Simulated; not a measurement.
This session for a single point from an input written key by key of AlGeH₅OS, SMILES [OH][Al]([SH])[GeH3] with the DFT code, driven from Python holds a mistake.

The cells in order, each with its output:

**Cell 1**
```python
import dft as az
```

**Cell 2**
```python
deck = {
    "crystal": {
        "periodic": [False, False, False],
        "atoms": [
            {"symbol": "O", "position_ang": [0.2782, 1.1733, -2.0269]},
            {"symbol": "Al", "position_ang": [0.5866, 0.2557, -0.5185]},
            {"symbol": "S", "position_ang": [2.6023, 0.3956, 0.4368]},
            {"symbol": "Ge", "position_ang": [-1.0632, -1.1387, 0.4709]},
            {"symbol": "H", "position_ang": [-0.1157, 2.0769, -1.7247]},
            {"symbol": "H", "position_ang": [2.235, 1.4935, 1.2532]},
            {"symbol": "H", "position_ang": [-2.4029, -1.0531, -0.3721]},
            {"symbol": "H", "position_ang": [-0.6069, -2.6018, 0.5044]},
            {"symbol": "H", "position_ang": [-1.425, -0.6478, 1.9598]},
        ],
    },
    "basis": {"gaussian": {"orbitals": "def2-SVP"}},
    "correlation": {"method": "mp2"},
}
session = az.Session.from_dict(deck)
r = session.plan(threads=1).execute().report
```

**Cell 3**
```python
print(f"E = {r['free_energy_ev']:.6f} eV = {r['free_energy_ev'] / 27.211386246:.7f} Ha")
print("converged:", r.converged, " doubts:", r["published_state_doubts"] or "none")
symbols = ["O", "Al", "S", "Ge", "H", "H", "H", "H", "H"]
print("correlation energy", round(r["free_energy_ev"] - r["reference_energy_ev"], 5), "eV")
cluster = r["correlation"].get("coupled_cluster")
if cluster:
    print("cycles", cluster["cycles"], " T1 diagnostic", round(cluster["t1_diagnostic"], 4), " largest double", round(cluster["largest_double"], 4))
state = r["mean_field"]["state"]
print(f"mean field: {state['energy']['hartree']:.7f} Ha, <S^2> = {abs(state['spin_squared']):.4f}, stability: {state.get('stability', {}).get('kind')}")
```
Output:
```text
E = -75994.718686 eV = -2792.7544007 Ha
Traceback (most recent call last):
  File "<cell 3>", line 2, in <module>
    print("converged:", r.converged, " doubts:", r["published_state_doubts"] or "none")
                        ^^^^^^^^^^^
AttributeError: 'dict' object has no attribute 'converged'
```

Find the fault and give the corrected session.

The fault: the report is a dict and is read by key. The change:

```diff
--- before
+++ after
@@
 print(f"E = {r['free_energy_ev']:.6f} eV = {r['free_energy_ev'] / 27.211386246:.7f} Ha")
-print("converged:", r.converged, " doubts:", r["published_state_doubts"] or "none")
+print("converged:", r["converged"], " doubts:", r["published_state_doubts"] or "none")
 symbols = ["O", "Al", "S", "Ge", "H", "H", "H", "H", "H"]
```

Notebook, run cell by cell (the value of a cell's last expression is shown):

(earlier cells as before)

```python
print(f"E = {r['free_energy_ev']:.6f} eV = {r['free_energy_ev'] / 27.211386246:.7f} Ha")
print("converged:", r["converged"], " doubts:", r["published_state_doubts"] or "none")
symbols = ["O", "Al", "S", "Ge", "H", "H", "H", "H", "H"]
print("correlation energy", round(r["free_energy_ev"] - r["reference_energy_ev"], 5), "eV")
cluster = r["correlation"].get("coupled_cluster")
if cluster:
    print("cycles", cluster["cycles"], " T1 diagnostic", round(cluster["t1_diagnostic"], 4), " largest double", round(cluster["largest_double"], 4))
state = r["mean_field"]["state"]
print(f"mean field: {state['energy']['hartree']:.7f} Ha, <S^2> = {abs(state['spin_squared']):.4f}, stability: {state.get('stability', {}).get('kind')}")
```

    E = -75994.718686 eV = -2792.7544007 Ha
    converged: True  doubts: none
    correlation energy -16.88243 eV
    mean field: -2792.1339827 Ha, <S^2> = 0.0000, stability: minimum

Notes:
- Total energies depend on the basis set; only differences at equal settings carry meaning.
- The geometry is a force-field or estimated start, not a minimum of this method, and the basis set is short of its limit.
- Timing: 2.4 s on 1 thread of Arm Neoverse V1 (shared host), peak memory 0.24 GiB.
